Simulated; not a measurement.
# YbHf: a trial structure relaxed

Aim: relax a trial structure of YbHf and see where it ends.

Method: DFT PBE, scalar-relativistic, plane waves, PAW.

**1. The system as given**

The structure is hexagonal, space group P6/mmm (No. 191). The conventional cell has a = 3.219 Å, b = 3.219 Å, c = 5.109 Å, α = 90.00°, β = 90.00°, γ = 120.00°. Yb (site symmetry 6/mmm) is surrounded by 2 Hf at 2.55 Å. Hf (site symmetry 6/mmm) is surrounded by 2 Yb at 2.55 Å.

As a file:

```
CELL_PARAMETERS angstrom
3.21881 0.00000 0.00000
-1.60941 2.78757 0.00000
0.00000 0.00000 5.10857
ATOMIC_POSITIONS crystal
Yb 0.00000 0.00000 0.00000
Hf 0.00000 0.00000 0.50000
```

The cell is invented: random cell by space group and Wyckoff sites (P6/mmm, No. 191). Its size is a rough estimate.

**2. Probe: one point on a coarse mesh**

File input.yaml:

```yaml
crystal:
  lattice:
    - [3.21881244, 0.0, 0.0]
    - [-1.60940622, 2.78757334, 0.0]
    - [0.0, 0.0, 5.10857396]
  atoms:
    - { symbol: Yb, position: [0.0, 0.0, 0.0] }
    - { symbol: Hf, position: [0.0, 0.0, 0.5] }
basis:
  ecutwfc: 420
kpoints:
  mp_grid: { grid: [6, 6, 4] }
hamiltonian:
  xc: pbe
scf:
  occupations: { method: gaussian, width: 0.1 }
  lower_state_search: "off"
output:
  forces: true
  stress: true
  eigenvalues: true
```

Run with:

```
> dft run input.yaml --threads 1 --pin off --max-ram 2560MiB --backend cpu --events-out ev --progress --plain --runs-dir out
```

What it wrote (excerpt; [...] marks lines left out):

```text
[...]
SCF converged after 8 iterations
Free energy (F): -29514.131464 eV
[...]
E sigma→0 (E₀):  -29514.123416 eV
Entropy (-TS):   -0.016096 eV (-8.048 meV/atom)
Fermi energy:    18.164174 eV
[...]
--- Forces (eV/Å), atoms counted from 1 ---
  atom   1  Yb    -0.00000000     0.00000000     0.00000000
  atom   2  Hf    -0.00000000    -0.00000000     0.00000000
[...]
--- Stress (GPa, compression-positive) ---
       -1.195861      -0.000000      -0.000000
        0.000000      -1.195861       0.000000
       -0.000000       0.000000      41.239588
  P = ⅓ Tr σ = 12.9493 GPa (129.493 kbar)
--- Band table (eV; the first three rows and the last of 21) ---
[...]
```

Run time: 2.1 s. Hardware: 1 thread of Arm Neoverse V2, shared host; peak memory 0.33 GiB.

The probe gives pressure 12.9 GPa, largest force 0.00 eV/Å, gap on this mesh none (metal). A cheap, loose relaxation comes first.

**3. A loose first relaxation**

input.yaml, as its differences from that of step 2:

```diff
@@ -21 +21,6 @@
   eigenvalues: true
+relax:
+  adjacent_minimum: "off"
+  f_tol: 0.04
+  max_steps: 70
+  cell: { stress_tol: 0.4 }
```

Run with:

```
> dft run input.yaml --threads 1 --pin off --max-ram 2560MiB --backend cpu --events-out ev --progress --plain --runs-dir out
```

What it wrote:

```text
Warning: RAYON_NUM_THREADS=1 ignored (pool sized by the plan → 1); use --threads N
Engine: dft, aarch64-unknown-linux-gnu
Pseudopotentials: kind: paw
Pseudopotential: Yb, paw, valence charge 24, recommended cutoff 420 eV (normal), Yb.paw
Pseudopotential: Hf, paw, valence charge 26, recommended cutoff 420 eV (normal), Hf.paw
Functional definition: PBE
  parameter kappa = 0.804
  parameter beta = 0.06672455060314922
  exchange = pbe_x(kappa = kappa, mu = beta*pi^2/3)
  correlation = pbe_c(beta = beta)
Crystal: 2 atoms, lattice volume = 45.838 Å³
Basis set: ecut = 420 eV, 929 PW (Γ), exchange–correlation on 48×48×72 points (8 copies of the dense FFT grid, shifted against one another)
Bands: 30, of which v1, the nominal top of the filled ones, is band 25 counted from 1 (24 counted from 0)
Symmetry: 24 space group operations
Space group: P6/mmm (ITA 191), of the structure as read, at distance tolerance 3.6e-5 Å
k-points: 21 of 144
Non-local potential: Yb, projectors of the file, l = 0: 3, l = 1: 2, l = 2: 2, l = 3: 3
Non-local potential: Hf, projectors of the file, l = 0: 3, l = 1: 2, l = 2: 2, l = 3: 3
PAW form: soft (Blöchl's): semilocal exchange-correlation on the pseudo side does not see the compensation charge
PAW one-centre angular grid: Yb, 590 points (default); XC on 64 Gauss nodes
PAW one-centre angular grid: Hf, 590 points (default); XC on 64 Gauss nodes
Initial density: superposition of atomic densities (neutral atoms: chi_scale 0, normalization atom), corrected by the library's trained network
Initial wavefunctions: pseudopotential atomic-orbital guess
Functional: x = pbe(κ = 0.804, μ = 0.2195149727645171), c = pbe(β = 0.06672455060314922)
SCF iter   1: F=—  HF=-29514.136411 eV  |F-HF|=—  |Δ(HF+E_count)|=         —  Δρ=5.73e-3  dr2=1.33e-2  ethr=1.77e-3  ⟨swp⟩=5.1  Hψ=2820  notcnv=0
preconditioner: auto → Kerker (q_TF=auto, 2.768 Å⁻¹)  [metal: Δε(μ)=0.011 eV  Ē_g=13.576 eV  σ=0.100 eV  W_gap=0.06  n_scr=22 (ndim 8)  ℏωp=37.2 eV  f_vac=0.000  D(μ)=3.03/eV (n_scr^D=34)]
SCF iter   2: F=—  HF=-29514.132582 eV  |F-HF|=—  |Δ(HF+E_count)|=   3.83e-3  Δρ=3.15e-3  dr2=4.04e-3  ethr=2.65e-5  ⟨swp⟩=2.5  Hψ=1406  notcnv=0  defer=2
SCF iter   3: F=—  HF=-29514.131781 eV  |F-HF|=—  |Δ(HF+E_count)|=   8.01e-4  Δρ=8.21e-4  dr2=3.22e-4  ethr=8.08e-6  ⟨swp⟩=2.2  Hψ=1072  notcnv=0  defer=2
SCF iter   4: F=—  HF=-29514.131429 eV  |F-HF|=—  |Δ(HF+E_count)|=   3.52e-4  Δρ=4.98e-4  dr2=6.18e-5  ethr=6.45e-7  ⟨swp⟩=3.0  Hψ=1290  notcnv=0  defer=2
SCF iter   5: F=—  HF=-29514.131464 eV  |F-HF|=—  |Δ(HF+E_count)|=   3.55e-5  Δρ=1.20e-4  dr2=5.73e-6  ethr=1.24e-7  ⟨swp⟩=2.5  Hψ=1102  notcnv=0  defer=2
SCF iter   6: F=—  HF=-29514.131463 eV  |F-HF|=—  |Δ(HF+E_count)|=   1.04e-6  Δρ=3.86e-5  dr2=4.53e-7  ethr=1.15e-8  ⟨swp⟩=3.1  Hψ=1346  notcnv=0  defer=2
SCF iter   7: F=—  HF=-29514.131464 eV  |F-HF|=—  |Δ(HF+E_count)|=   2.78e-7  Δρ=1.57e-5  dr2=7.73e-8  ethr=2.00e-10  ⟨swp⟩=18.1  Hψ=4693  notcnv=0
SCF iter   8: F=-29514.131464 eV  HF=-29514.131464 eV  |F-HF|=4.37e-9  |Δ(HF+E_count)|=  8.33e-10  Δρ=4.19e-6  dr2=7.61e-9  ethr=1.55e-10  ⟨swp⟩=6.0  Hψ=2952  notcnv=0
SCF 1 converged in 8 iterations: F = -29514.131464 eV  dr2 = 7.61e-9
relax step   1: F+E_penalty+E_count = -29514.13146360 eV  Δ(F+E_penalty+E_count) = +0.000e0 eV  max|allowed force component| = 1.315e-31 eV/Å  Δτ_max = 0.0000 Å  P = +12.949 GPa  Ω = 45.838 Å³  (8 SCF iters, dr2 threshold 1.00e-7 eV, accepted)
Crystal: 2 atoms, lattice volume = 47.894 Å³
Basis set: ecut = 420 eV, 953 PW (Γ), exchange–correlation on 48×48×72 points (8 copies of the dense FFT grid, shifted against one another)
Initial density: handed on by an earlier stage of this run
Initial wavefunctions: those handed on with the density
iter 1 solved again at ethr=4.25e-4 eV; its pass at ethr=3.10e-3 eV (dr2=2.13e-1 eV) is discarded
SCF iter   1: F=—  HF=-29514.619808 eV  |F-HF|=—  |Δ(HF+E_count)|=         —  Δρ=2.22e-2  dr2=2.13e-1  ethr=4.25e-4  ⟨swp⟩=2.0  Hψ=4209  notcnv=0
preconditioner: auto → Resta (q_TF=auto, 2.748 Å⁻¹)  ε∞=8.2  [insulator: Δε(μ)=0.143 eV  Ē_g=13.575 eV  σ=0.100 eV  W_gap=0.54  n_scr=22 (ndim 8)  ℏωp=36.4 eV  f_vac=0.000  D(μ)=3.02/eV (n_scr^D=34)  ε∞_Penn≈8.2]
SCF iter   2: F=—  HF=-29514.595200 eV  |F-HF|=—  |Δ(HF+E_count)|=   2.46e-2  Δρ=6.98e-3  dr2=2.84e-2  ethr=4.25e-4  ⟨swp⟩=2.0  Hψ=942  notcnv=0
SCF iter   3: F=—  HF=-29514.592724 eV  |F-HF|=—  |Δ(HF+E_count)|=   2.48e-3  Δρ=1.09e-3  dr2=6.06e-4  ethr=5.68e-5  ⟨swp⟩=1.8  Hψ=914  notcnv=0
SCF iter   4: F=—  HF=-29514.592664 eV  |F-HF|=—  |Δ(HF+E_count)|=   6.04e-5  Δρ=5.10e-4  dr2=1.54e-4  ethr=1.21e-6  ⟨swp⟩=2.8  Hψ=1275  notcnv=0
SCF iter   5: F=—  HF=-29514.592701 eV  |F-HF|=—  |Δ(HF+E_count)|=   3.69e-5  Δρ=4.07e-4  dr2=1.41e-4  ethr=3.08e-7  ⟨swp⟩=2.1  Hψ=1100  notcnv=0
SCF iter   6: F=—  HF=-29514.592689 eV  |F-HF|=—  |Δ(HF+E_count)|=   1.20e-5  Δρ=2.87e-4  dr2=3.94e-5  ethr=2.82e-7  ⟨swp⟩=2.2  Hψ=888  notcnv=0
SCF iter   7: F=—  HF=-29514.592680 eV  |F-HF|=—  |Δ(HF+E_count)|=   8.55e-6  Δρ=5.50e-5  dr2=1.70e-6  ethr=7.88e-8  ⟨swp⟩=2.0  Hψ=1027  notcnv=0
SCF iter   8: F=—  HF=-29514.592680 eV  |F-HF|=—  |Δ(HF+E_count)|=   2.95e-7  Δρ=8.39e-5  dr2=2.84e-6  ethr=3.40e-9  ⟨swp⟩=3.1  Hψ=1338  notcnv=0
SCF iter   9: F=-29514.592680 eV  HF=-29514.592680 eV  |F-HF|=3.96e-8  |Δ(HF+E_count)|=   2.68e-7  Δρ=1.14e-5  dr2=4.52e-8  ethr=4.00e-10  ⟨swp⟩=7.5  Hψ=4050  notcnv=0
SCF 2 converged in 9 iterations: F = -29514.592680 eV  dr2 = 4.52e-8
relax step   2: F+E_penalty+E_count = -29514.59267959 eV  Δ(F+E_penalty+E_count) = -4.612e-1 eV  max|allowed force component| = 8.217e-32 eV/Å  Δτ_max = 0.0000 Å  P = +7.446 GPa  Ω = 47.894 Å³  energy of the carried Pulay correction = -6.547e-4 eV  (9 SCF iters, dr2 threshold 2.00e-7 eV, accepted)
Crystal: 2 atoms, lattice volume = 49.286 Å³
Basis set: ecut = 420 eV, 991 PW (Γ), exchange–correlation on 48×48×72 points (8 copies of the dense FFT grid, shifted against one another)
iter 1 solved again at ethr=2.37e-4 eV; its pass at ethr=3.10e-3 eV (dr2=1.18e-1 eV) is discarded
SCF iter   1: F=—  HF=-29514.887013 eV  |F-HF|=—  |Δ(HF+E_count)|=         —  Δρ=1.63e-2  dr2=1.18e-1  ethr=2.37e-4  ⟨swp⟩=2.0  Hψ=4483  notcnv=0
preconditioner: auto → Kerker (q_TF=auto, 2.735 Å⁻¹)  [metal: Δε(μ)=0.075 eV  Ē_g=13.445 eV  σ=0.100 eV  W_gap=0.36  n_scr=22 (ndim 8)  ℏωp=35.9 eV  f_vac=0.000  D(μ)=2.95/eV (n_scr^D=34)]
SCF iter   2: F=—  HF=-29514.872581 eV  |F-HF|=—  |Δ(HF+E_count)|=   1.44e-2  Δρ=6.80e-3  dr2=2.53e-2  ethr=2.36e-4  ⟨swp⟩=1.8  Hψ=704  notcnv=0
SCF iter   3: F=—  HF=-29514.869992 eV  |F-HF|=—  |Δ(HF+E_count)|=   2.59e-3  Δρ=1.56e-3  dr2=9.84e-4  ethr=5.07e-5  ⟨swp⟩=2.1  Hψ=1011  notcnv=0
SCF iter   4: F=—  HF=-29514.869759 eV  |F-HF|=—  |Δ(HF+E_count)|=   2.34e-4  Δρ=7.81e-4  dr2=3.89e-4  ethr=1.97e-6  ⟨swp⟩=3.0  Hψ=1191  notcnv=0
SCF iter   5: F=—  HF=-29514.869707 eV  |F-HF|=—  |Δ(HF+E_count)|=   5.15e-5  Δρ=3.47e-4  dr2=5.95e-5  ethr=7.78e-7  ⟨swp⟩=2.2  Hψ=1016  notcnv=0
SCF iter   6: F=—  HF=-29514.869688 eV  |F-HF|=—  |Δ(HF+E_count)|=   1.88e-5  Δρ=3.43e-4  dr2=3.98e-5  ethr=1.19e-7  ⟨swp⟩=2.1  Hψ=1182  notcnv=0
SCF iter   7: F=—  HF=-29514.869685 eV  |F-HF|=—  |Δ(HF+E_count)|=   3.62e-6  Δρ=1.74e-4  dr2=1.13e-5  ethr=7.96e-8  ⟨swp⟩=2.0  Hψ=814  notcnv=0
SCF iter   8: F=-29514.869684 eV  HF=-29514.869684 eV  |F-HF|=9.80e-8  |Δ(HF+E_count)|=   1.05e-6  Δρ=1.63e-5  dr2=1.77e-7  ethr=4.00e-10  ⟨swp⟩=8.9  Hψ=4787  notcnv=0
SCF 3 converged in 8 iterations: F = -29514.869684 eV  dr2 = 1.77e-7
relax step   3: F+E_penalty+E_count = -29514.86968371 eV  Δ(F+E_penalty+E_count) = -2.770e-1 eV  max|allowed force component| = 8.628e-32 eV/Å  Δτ_max = 0.0000 Å  P = +4.523 GPa  Ω = 49.286 Å³  energy of the carried Pulay correction = -1.134e-3 eV  (8 SCF iters, dr2 threshold 2.00e-7 eV, accepted)
[... 14 lines left out ...]
relax step   4: F+E_penalty+E_count = -29515.00991462 eV  Δ(F+E_penalty+E_count) = -1.402e-1 eV  max|allowed force component| = 3.184e-32 eV/Å  Δτ_max = 0.0000 Å  P = +1.242 GPa  Ω = 51.826 Å³  energy of the carried Pulay correction = -1.870e-3 eV  (9 SCF iters, dr2 threshold 2.00e-7 eV, accepted)
[... 14 lines left out ...]
relax step   5: F+E_penalty+E_count = -29515.05292764 eV  Δ(F+E_penalty+E_count) = -4.301e-2 eV  max|allowed force component| = 8.012e-32 eV/Å  Δτ_max = 0.0000 Å  P = -0.181 GPa  Ω = 53.365 Å³  energy of the carried Pulay correction = -2.365e-3 eV  (9 SCF iters, dr2 threshold 2.00e-7 eV, accepted)
[... 13 lines left out ...]
relax step   6: F+E_penalty+E_count = -29515.06579080 eV  Δ(F+E_penalty+E_count) = -1.286e-2 eV  max|allowed force component| = 1.068e-31 eV/Å  Δτ_max = 0.0000 Å  P = +0.240 GPa  Ω = 53.365 Å³  stress off target by 9.64e-1 GPa  SCF on the basis re-selected at this cell (its energy is not comparable with the rows above)  (8 SCF iters)
[... 13 lines left out ...]
relax step   7: F+E_penalty+E_count = -29515.06706579 eV  Δ(F+E_penalty+E_count) = -1.275e-3 eV  max|allowed force component| = 1.459e-31 eV/Å  Δτ_max = 0.0000 Å  P = +0.064 GPa  Ω = 53.661 Å³  energy of the carried Pulay correction = -5.643e-5 eV  (7 SCF iters, dr2 threshold 2.00e-7 eV, accepted)
iter 1 solved again at ethr=3.07e-8 eV; its pass at ethr=3.10e-3 eV (dr2=1.54e-5 eV) is discarded
SCF iter   1: F=—  HF=-29515.067114 eV  |F-HF|=—  |Δ(HF+E_count)|=         —  Δρ=6.19e-6  dr2=7.68e-9  ethr=3.07e-8  ⟨swp⟩=4.6  Hψ=4759  notcnv=0
preconditioner: auto → Resta (q_TF=auto, 2.696 Å⁻¹)  ε∞=7.7  [insulator: Δε(μ)=0.121 eV  Ē_g=13.234 eV  σ=0.100 eV  W_gap=0.58  n_scr=22 (ndim 8)  ℏωp=34.4 eV  f_vac=0.000  D(μ)=2.00/eV (n_scr^D=22)  ε∞_Penn≈7.7]
SCF iter   2: F=—  HF=-29515.067116 eV  |F-HF|=—  |Δ(HF+E_count)|=   2.37e-6  Δρ=6.02e-6  dr2=1.49e-8  ethr=1.54e-11  ⟨swp⟩=3.9  Hψ=1707  notcnv=0
SCF iter   3: F=—  HF=-29515.067116 eV  |F-HF|=—  |Δ(HF+E_count)|=   2.02e-9  Δρ=2.87e-6  dr2=4.30e-9  ethr=1.54e-11  ⟨swp⟩=2.0  Hψ=1095  notcnv=0
SCF iter   4: F=—  HF=-29515.067116 eV  |F-HF|=—  |Δ(HF+E_count)|=   1.14e-9  Δρ=7.56e-7  dr2=2.61e-10  ethr=8.60e-12  ⟨swp⟩=2.5  Hψ=1198  notcnv=0
iter 5 did not close the SCF: its close was put off for the readings that it lacked (scf_convergence_deferred on its scf_iter line)
SCF iter   5: F=-29515.067116 eV  HF=-29515.067116 eV  |F-HF|=2.80e-10  |Δ(HF+E_count)|=  2.98e-10  Δρ=3.41e-7  dr2=9.62e-11  ethr=1.00e-12  ⟨swp⟩=2.4  Hψ=1101  notcnv=0
SCF iter   6: F=-29515.067116 eV  HF=-29515.067116 eV  |F-HF|=2.18e-11  |Δ(HF+E_count)|=  1.46e-11  Δρ=1.70e-7  dr2=2.37e-11  ethr=1.00e-12  ⟨swp⟩=4.5  Hψ=3079  notcnv=0
SCF 8 converged in 6 iterations: F = -29515.067116 eV  dr2 = 2.37e-11
relax step   8: F+E_penalty+E_count = -29515.06711635 eV  Δ(F+E_penalty+E_count) = -5.056e-5 eV  max|allowed force component| = 1.315e-31 eV/Å  Δτ_max = 0.0000 Å  P = +0.064 GPa  Ω = 53.661 Å³  stress off target by 1.32e-1 GPa  SCF on the basis re-selected at this cell (its energy is not comparable with the rows above)  (6 SCF iters)
basis re-selected at this cell: Δ(F+E_penalty+E_count) = -5.056e-5 eV, ΔP = +0.001 GPa vs the last step (what re-selecting the basis moved, of the pressure what is left beyond the Pulay correction that the steps carried, after the strain that the cell walked since its last selection, with what the two solves' SCF thresholds leave and, on support functions, any second-order correction that the steps lacked; it is no measure of the basis error at this ecutwfc). This SCF's stress stands 1.32e-1 GPa from its target on what of the cell is left free (relax.cell.stress_tol is 4.00e-1 GPa) and its largest allowed force component is 1.31e-31 eV/Å (relax.f_tol is 4.00e-2 eV/Å): within both
SCF converged after 6 iterations
Free energy (F): -29515.067116 eV
Harris-Foulkes:  -29515.067116 eV  (|F-HF|=2.18e-11)
Internal energy: -29515.057109 eV  (E = F + TS)
E sigma→0 (E₀):  -29515.062113 eV
Entropy (-TS):   -0.010008 eV (-5.004 meV/atom)
Fermi energy:    15.311077 eV
--- Per-component energies (eV) ---
  E_band       = 22.169163
  E_kinetic    = 783.356858
  E_local      = -11379.719388  (includes V_loc(G=0)·N_el)
  E_nonlocal   = -703.049434
  E_hartree    = 5123.055092
  E_xc         = -464.775481
  E_vxc        = -471.374960  (∫ρ·V_xc dr)
  E_paw        = -14276.641798  (= ΣΔE_a)
  E_vpaw       = 1546.846123  (= ΣTr[D̂ρ^β])
  E_aug_tail   = 0.000001  (compensation charges beyond the density's cutoff)
  E_ewald      = -8597.282959
  E_smearing   = -0.010008  (= −TS)
  E_closure    = -0.000000  (closes the sum)
  Σ components = -29515.067116   (vs F -29515.067116, Δ=0.00e0)
--- Forces (eV/Å), atoms counted from 1 ---
  atom   1  Yb    -0.00000000    -0.00000000     0.00000000
  atom   2  Hf    -0.00000000    -0.00000000     0.00000000
  max |Σ_I F_I| component: 7.89e-31 eV/Å
--- Stress (GPa, compression-positive) ---
        0.030259       0.000000       0.000000
       -0.000000       0.030259      -0.000000
        0.000000      -0.000000       0.132095
  P = ⅓ Tr σ = 0.0642 GPa (0.642 kbar)
--- Band table (eV; the first three rows and the last of 21) ---
  k-point 0: bands = ["-46.7932", "-36.3116", "-15.5993", "-15.0754", "-15.0754", "-8.6316", "-8.1762", "-8.1762", "3.2059", "3.2432", "3.2432", "3.2435", "3.2435", "3.2492", "3.3304", "9.2408", "12.3945", "14.4448", "14.5736", "14.7267", "14.7267", "14.7446", "14.7909", "14.7909", "14.8048", "15.2045", "17.0210", "17.0210", "19.0266", "19.0266"]
  k-point 1: bands = ["-46.7932", "-36.3117", "-15.5935", "-15.0754", "-15.0754", "-8.6499", "-8.1763", "-8.1763", "3.2049", "3.2431", "3.2431", "3.2435", "3.2435", "3.2492", "3.3304", "9.5665", "11.7835", "14.4449", "14.5882", "14.7254", "14.7254", "14.7861", "14.7861", "14.8048", "14.8965", "15.6079", "17.0453", "17.0453", "18.9837", "18.9837"]
  k-point 2: bands = ["-46.7932", "-36.3117", "-15.5877", "-15.0753", "-15.0753", "-8.6682", "-8.1765", "-8.1765", "3.2040", "3.2430", "3.2430", "3.2435", "3.2435", "3.2492", "3.3304", "10.1380", "11.0018", "14.4449", "14.5775", "14.7240", "14.7240", "14.7814", "14.7814", "14.8048", "15.1550", "15.8512", "17.0705", "17.0705", "18.9402", "18.9402"]
  k-point 20: bands = ["-46.7496", "-36.2153", "-15.4938", "-15.4842", "-15.4842", "-8.9300", "-8.9300", "-8.4664", "3.2205", "3.2205", "3.2287", "3.2529", "3.2529", "3.2638", "3.3097", "14.5149", "14.5149", "14.5284", "14.5907", "14.5907", "14.6634", "14.7434", "15.1109", "15.1109", "15.1941", "15.1941", "16.9993", "18.1224", "18.1224", "18.1279"]
--- Relaxed structure (6 steps of the walk, 6 accepted, 2 SCFs on fresh bases) ---
  F+E_penalty+E_count = -29515.06711635 eV   max|allowed force component| = 1.315e-31 eV/Å   (the final SCF, on the basis selected at the relaxed cell)
  cell:  # Å, volume = 53.6606 Å³
    - [3.1711657320744546, 3.6231647216763064e-33, -1.1394398104982982e-17]
    - [-1.5855828660372273, 2.746310083587155, 5.697199052491489e-18]
    - [-1.808403768966138e-17, -2.978253935164443e-33, 6.161513183886195]
  atoms:
    - { symbol: Yb, position: [1.4258204110227907e-38, 6.747054627394364e-38, -4.527839539413356e-72] }
    - { symbol: Hf, position: [-3.851859888774472e-34, -6.747054627395795e-38, 0.49999999999999994] }
```

It took 17 s on 1 thread of Arm Neoverse V2, shared host; peak memory 0.35 GiB.

Relaxation path:

```csv
step,energy from step 1 (eV/cell),largest force component (eV/Å),pressure (GPa),volume (Å³)
1,0.0000,0.0000,12.95,45.84
2,-0.4612,0.0000,7.45,47.89
3,-0.7382,0.0000,4.52,49.29
4,-0.8785,0.0000,1.24,51.83
5,-0.9215,0.0000,-0.18,53.37
6,-0.9343,0.0000,0.24,53.37
7,-0.9356,0.0000,0.06,53.66
8,-0.9357,0.0000,0.06,53.66
```

Step 1 is the start. Steps 6, 8 each repeat the geometry before them on a plane-wave basis chosen anew, so the energy can jump there without any move.

|  | before | after | change |
| --- | --- | --- | --- |
| a (Å) | 3.219 | 3.171 | -1.5 % |
| b (Å) | 3.219 | 3.171 | -1.5 % |
| c (Å) | 5.109 | 6.162 | +20.6 % |
| volume (Å³/atom) | 22.92 | 26.83 | +17.1 % |
| shortest distance (Å) | 2.554 | 3.081 | +20.6 % |
| space group (0.01 Å) | P6/mmm | P6/mmm | same |

Forces and stress were held to the start's 24 operations: a distortion of lower symmetry was not tested.

**4. Spin check on a coarse mesh**

File input.yaml:

```yaml
crystal:
  lattice:
    - [3.1711657321, 0.0, 0.0]
    - [-1.585582866, 2.7463100836, 0.0]
    - [0.0, 0.0, 6.1615131839]
  atoms:
    - { symbol: Yb, position: [0.0, 0.0, 0.0], spin: 1.0 }
    - { symbol: Hf, position: [0.0, 0.0, 0.5] }
basis:
  ecutwfc: 420
kpoints:
  mp_grid: { grid: [6, 6, 4] }
hamiltonian:
  xc: pbe
scf:
  occupations: { method: gaussian, width: 0.1 }
  lower_state_search: "off"
output:
  forces: true
  stress: true
  eigenvalues: true
  populations: true
magnetization:
  spin_polarized: true
```

Run with:

```
> dft run input.yaml --threads 1 --pin off --max-ram 2560MiB --backend cpu --events-out ev --progress --plain --runs-dir out
```

What it wrote (excerpt; [...] marks lines left out):

```text
[...]
SCF converged after 22 iterations
Magnetization: -0.0000 μB (25.0000 up, 25.0000 down)
Absolute magnetization: 0.0000 μB (∫|ρ↑−ρ↓|, with the PAW one-centre terms)
Spin contamination: 0.0000 ħ² per cell (⟨S²⟩ above its minimum at these occupations)
Per-site moments (μB) at R_I (Å): [(-8.167802418667947e-7, 1.2708120941793752), (4.840422551014827e-6, 1.2708120941793752)]
Free energy (F): -29515.067116 eV
[...]
E sigma→0 (E₀):  -29515.062113 eV
Entropy (-TS):   -0.010008 eV (-5.004 meV/atom)
Fermi energy:    15.311081 eV
[...]
--- Forces (eV/Å), atoms counted from 1 ---
  atom   1  Yb    -0.00000000    -0.00000000     0.00000000
  atom   2  Hf     0.00000000     0.00000000     0.00000000
[...]
--- Stress (GPa, compression-positive) ---
        0.030341       0.000000       0.000000
       -0.000000       0.030341       0.000000
        0.000000       0.000000       0.132158
  P = ⅓ Tr σ = 0.0643 GPa (0.643 kbar)
--- Band table (eV; the first three rows and the last of 42) ---
[...]
--- Löwdin populations: 2 sites ---
  site symbol       q [e]    m [muB]
     0     Yb     24.3863    -0.0000
     1     Hf     25.5300     0.0000
  spilling = 0.001673 (of n_electrons = 50.000000)
```

It took 8.9 s on 1 thread of Arm Neoverse V2, shared host; peak memory 0.36 GiB.

Per atom:

| atom | Löwdin electrons |
| --- | --- |
| Yb1 | 24.39 |
| Hf2 | 25.53 |

The same cell is solved with trial moments on Yb. The largest site moment that stays is 0.00 μB and the cell's total 0.00 μB. The workflow keeps spin only above 0.25 μB on a site, so the next run goes without spin.

(Part 1 of 2 ends here.)
